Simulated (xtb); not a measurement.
**C3H6Al− (SMILES [AlH3-][CH]1C=C1) at GFN2-xTB**

Wanted: a single-point energy of C3H6Al−. 

The calculation is run with xtb 6.7.1.

5 further runs of the same task are left out: 5 set aside as unsound or not needed.

### Step 1. Starting point

C3H6Al− has 10 atoms, charge -1, and is taken as a singlet. SMILES: `[AlH3-][CH]1C=C1`. The shape comes from GFN2-xTB, which is rough for such elements, and wasn't checked as a minimum.

Bond lengths: Al1–C2 2.038 Å, C2–C3 1.534 Å, C2–C4 1.533 Å, C3–C4 1.291 Å, Al1–H5 1.622 Å, Al1–H6 1.622 Å, Al1–H7 1.623 Å, C2–H8 1.118 Å, C3–H9 1.067 Å, C4–H10 1.067 Å. Some angles: Al1–C2–C3 120.6°, Al1–C2–C4 120.9°, C3–C2–C4 49.8°, C2–C3–C4 65.1°, C2–C4–C3 65.1°, Al1–C2–H8 122.5°, C3–C2–H8 110.9°, C4–C2–H8 110.9°, C2–Al1–H5 109.9°, C2–Al1–H6 110.4°.

### Step 2. A single-point energy at GFN2-xTB

Contents of xcontrol:

```
$scc
   broydamp=1.0
$end
```

Contents of mol.xyz:

```xyz
10
start
Al    -1.170310     0.750830    -0.726950
C     -0.077570    -0.649730     0.272410
C      1.441100    -0.742010     0.075020
C      1.068550    -0.236830     1.203700
H     -1.737190     0.125090    -2.111880
H     -2.417120     1.248100     0.183010
H     -0.174840     1.993820    -1.041410
H     -0.502130    -1.639080     0.575290
H      2.233980    -1.034240    -0.576290
H      1.335510     0.184050     2.147110
```

Started as:

```sh
xtb mol.xyz --chrg -1 -I xcontrol | tee run.log
```

The program printed:

```text
* xtb version 6.7.1
   ID    Z sym.   atoms
    1   13 Al     1
    2    6 C      2-4
    3    1 H      5-10

           -------------------------------------------------
          |                Calculation Setup                |
           -------------------------------------------------

          program call               : xtb mol.xyz --chrg -1 -I xcontrol
          coordinate file            : mol.xyz
          omp threads                :                     1

           -------------------------------------------------
          |                 G F N 2 - x T B                 |
           -------------------------------------------------

      * Hamiltonian:
        H0-scaling (s, p, d)           1.850000    2.230000    2.230000
        zeta-weighting                 0.500000
      * Dispersion:
        s8                             2.700000
        a1                             0.520000
        a2                             5.000000
        s9                             5.000000
      * Repulsion:
        kExp                           1.500000    1.000000
        rExp                           1.000000
      * Coulomb:
        alpha                          2.000000
        third order                    shell-resolved
        anisotropic                    true
        a3                             3.000000
        a5                             4.000000
        cn-shift                       1.200000
        cn-exp                         4.000000
        max-rad                        5.000000

          ...................................................
          :                      SETUP                      :
          :.................................................:
          :  # basis functions                  28          :
          :  # atomic orbitals                  27          :
          :  # shells                           15          :
          :  # electrons                        22          :
          :  max. iterations                   250          :
          :  Hamiltonian                  GFN2-xTB          :
          :  restarted?                      false          :
          :  GBSA solvation                  false          :
          :  PC potential                    false          :
          :  electronic temp.          300.0000000     K    :
          :  accuracy                    1.0000000          :
          :  -> integral cutoff          0.2500000E+02      :
          :  -> integral neglect         0.1000000E-07      :
          :  -> SCF convergence          0.1000000E-05 Eh   :
          :  -> wf. convergence          0.1000000E-03 e    :
          :  Broyden damping             1.0000000          :
          :  net charge                         -1          :
          :  unpaired electrons                  0          :
          ...................................................

 iter      E             dE          RMSdq      gap      omega  full diag
   1    -10.6622355 -0.106622E+02  0.765E+00    2.92       0.0  T
   2     -8.8684693  0.179377E+01  0.165E+01    0.21       1.0  T
   3    -10.6180922 -0.174962E+01  0.421E+00    1.89       1.0  T
   4    -10.7928375 -0.174745E+00  0.411E+00    3.04       1.0  T
   5    -10.8038499 -0.110124E-01  0.388E+00    3.05       1.0  T
   6    -10.8046100 -0.760079E-03  0.402E+00    3.09       1.0  T
   7    -10.7878899  0.167200E-01  0.359E+00    3.63       1.0  T
   8    -10.8141789 -0.262890E-01  0.613E-01    2.97       1.0  T
   9    -10.8155759 -0.139699E-02  0.365E-01    3.06       1.0  T
  10    -10.8157766 -0.200658E-03  0.267E-01    3.13       1.0  T
  11    -10.8161841 -0.407500E-03  0.505E-02    3.23       1.0  T
  12    -10.8161925 -0.843821E-05  0.330E-02    3.25       1.0  T
  13    -10.8161941 -0.163502E-05  0.979E-03    3.25       3.2  T
  14    -10.8161942 -0.996048E-07  0.263E-03    3.25      12.0  T
  15    -10.8161943 -0.125703E-07  0.135E-03    3.25      23.4  T
  16    -10.8161943 -0.644113E-08  0.127E-04    3.25     248.8  T
  17    -10.8161943 -0.215010E-10  0.296E-05    3.25    1067.1  T

   *** convergence criteria satisfied after 17 iterations ***

         #    Occupation            Energy/Eh            Energy/eV
      -------------------------------------------------------------
         1        2.0000           -0.4662559             -12.6875
       ...           ...                  ...                  ...
         5        2.0000           -0.3057181              -8.3190
         6        2.0000           -0.2781261              -7.5682
         7        2.0000           -0.2480397              -6.7495
         8        2.0000           -0.2262978              -6.1579
         9        2.0000           -0.1976535              -5.3784
        10        2.0000           -0.1968998              -5.3579
        11        2.0000           -0.1629972              -4.4354 (HOMO)
        12                         -0.0435117              -1.1840 (LUMO)
        13                          0.0575131               1.5650
        14                          0.0606514               1.6504
        15                          0.0653231               1.7775
        16                          0.0783848               2.1330
       ...                                ...                  ...
        27                          1.0830650              29.4717
      -------------------------------------------------------------
                  HL-Gap            0.1194855 Eh            3.2514 eV
             Fermi-level           -0.1032544 Eh           -2.8097 eV

 SCC (total)                   0 d,  0 h,  0 min,  0.011 sec
 SCC setup                      ...        0 min,  0.000 sec (  1.047%)
 Dispersion                     ...        0 min,  0.000 sec (  0.642%)
 classical contributions        ...        0 min,  0.000 sec (  0.193%)
 integral evaluation            ...        0 min,  0.001 sec ( 11.829%)
 iterations                     ...        0 min,  0.006 sec ( 58.944%)
 molecular gradient             ...        0 min,  0.003 sec ( 25.960%)
 printout                       ...        0 min,  0.000 sec (  1.247%)

         :::::::::::::::::::::::::::::::::::::::::::::::::::::
         ::                     SUMMARY                     ::
         :::::::::::::::::::::::::::::::::::::::::::::::::::::
         :: total energy             -10.655563226304 Eh    ::
         :: gradient norm              0.000525707938 Eh/a0 ::
         :: HOMO-LUMO gap              3.251366543355 eV    ::
         ::.................................................::
         :: SCC energy               -10.816189171169 Eh    ::
         :: -> isotropic ES            0.133070553718 Eh    ::
         :: -> anisotropic ES          0.016070404137 Eh    ::
         :: -> anisotropic XC          0.007537028813 Eh    ::
         :: -> dispersion             -0.008176003905 Eh    ::
         :: repulsion energy           0.160625944865 Eh    ::
         :: add. restraining           0.000000000000 Eh    ::
         :: total charge              -1.000000000000 e     ::
         :::::::::::::::::::::::::::::::::::::::::::::::::::::

           -------------------------------------------------
          |                Property Printout                |
           -------------------------------------------------

    * Orbital Energies and Occupations

         #    Occupation            Energy/Eh            Energy/eV
      -------------------------------------------------------------
         1        2.0000           -0.4662559             -12.6875
         2        2.0000           -0.3928868             -10.6910
         3        2.0000           -0.3826799             -10.4132
         4        2.0000           -0.3335541              -9.0765
         5        2.0000           -0.3057181              -8.3190
         6        2.0000           -0.2781261              -7.5682
         7        2.0000           -0.2480397              -6.7495
         8        2.0000           -0.2262978              -6.1579
         9        2.0000           -0.1976535              -5.3784
        10        2.0000           -0.1968998              -5.3579
        11        2.0000           -0.1629972              -4.4354 (HOMO)
        12                         -0.0435117              -1.1840 (LUMO)
        13                          0.0575131               1.5650
        14                          0.0606514               1.6504
        15                          0.0653231               1.7775
        16                          0.0783848               2.1330
        17                          0.1378328               3.7506
        18                          0.2005298               5.4567
        19                          0.2474405               6.7332
        20                          0.2860087               7.7827
        21                          0.3261460               8.8749
        22                          0.3902301              10.6187
       ...                                ...                  ...
        27                          1.0830650              29.4717
      -------------------------------------------------------------
                  HL-Gap            0.1194855 Eh            3.2514 eV
             Fermi-level           -0.1032544 Eh           -2.8097 eV

     #   Z          covCN         q      C6AA      α(0)
     1  13 Al       3.409     0.266    95.681    19.933
     2   6 C        3.697    -0.137    23.324     6.908
     3   6 C        2.886    -0.051    29.267     8.869
     4   6 C        2.886    -0.051    29.275     8.871
     5   1 H        0.857    -0.314    25.315     7.882
     6   1 H        0.857    -0.313    25.095     7.848
     7   1 H        0.857    -0.314    25.266     7.875
     8   1 H        0.920    -0.072     4.662     3.377
     9   1 H        0.927    -0.007     3.179     2.788
    10   1 H        0.927    -0.007     3.186     2.791

 Mol. C6AA /au·bohr⁶  :       2103.351805
 Mol. C8AA /au·bohr⁸  :      62226.070149
 Mol. α(0) /au        :         77.141681

Wiberg/Mayer (AO) data.
largest (>0.10) Wiberg bond orders for each atom

 ---------------------------------------------------------------------------
     #   Z sym  total        # sym  WBO       # sym  WBO       # sym  WBO
 ---------------------------------------------------------------------------
     1  13 Al   3.462 --     2 C    0.843     7 H    0.833     6 H    0.832
                             5 H    0.832
     2   6 C    3.717 --     8 H    0.950     4 C    0.910     3 C    0.909
                             1 Al   0.843
     3   6 C    3.954 --     4 C    2.021     9 H    0.963     2 C    0.909
     4   6 C    3.954 --     3 C    2.021    10 H    0.963     2 C    0.910
     5   1 H    0.901 --     1 Al   0.832
     6   1 H    0.902 --     1 Al   0.832
     7   1 H    0.902 --     1 Al   0.833
     8   1 H    0.995 --     2 C    0.950
     9   1 H    1.000 --     3 C    0.963
    10   1 H    1.000 --     4 C    0.963
 ---------------------------------------------------------------------------

Topologies differ in total number of bonds
Writing topology from bond orders to xtbtopo.mol

molecular dipole:
                 x           y           z       tot (Debye)
 q only:        1.773      -1.121       1.102
   full:        2.096      -1.308       1.294       7.088
molecular quadrupole (traceless):
                xx          xy          yy          xz          yz          zz
 q only:       -2.982       4.840       1.161      -4.844       3.321       1.821
  q+dip:       -3.541       4.605       0.634      -5.498       4.251       2.907
   full:       -3.477       4.286       1.506      -4.713       2.930       1.971

           -------------------------------------------------
          | TOTAL ENERGY              -10.655563226304 Eh   |
          | GRADIENT NORM               0.000525707938 Eh/α |
          | HOMO-LUMO GAP               3.251366543355 eV   |
           -------------------------------------------------

------------------------------------------------------------------------
------------------------------------------------------------------------
 total:
 * wall-time:     0 d,  0 h,  0 min,  0.027 sec
 *  cpu-time:     0 d,  0 h,  0 min,  0.026 sec
 * ratio c/w:     0.969 speedup
 SCF:
 * wall-time:     0 d,  0 h,  0 min,  0.011 sec
 *  cpu-time:     0 d,  0 h,  0 min,  0.011 sec
 * ratio c/w:     0.963 speedup
```

Standard error:

```text
normal termination of xtb
```

It took 0.067 s on 1 thread of Intel Xeon at 2.70GHz, shared host.

### Step 3. Results

Level: GFN2-xTB.

| quantity | value |
| --- | --- |
| total energy | -10.65556 Eh |
| HOMO energy | -4.44 eV |
| LUMO energy | -1.18 eV |
| HOMO–LUMO gap | 3.25 eV |
| dispersion energy | -21.47 kJ/mol |
| mean polarisability (D4 model) | 77.1 bohr³ |

In words: Mulliken charges run from -0.31 on H5 to +0.27 on Al1.
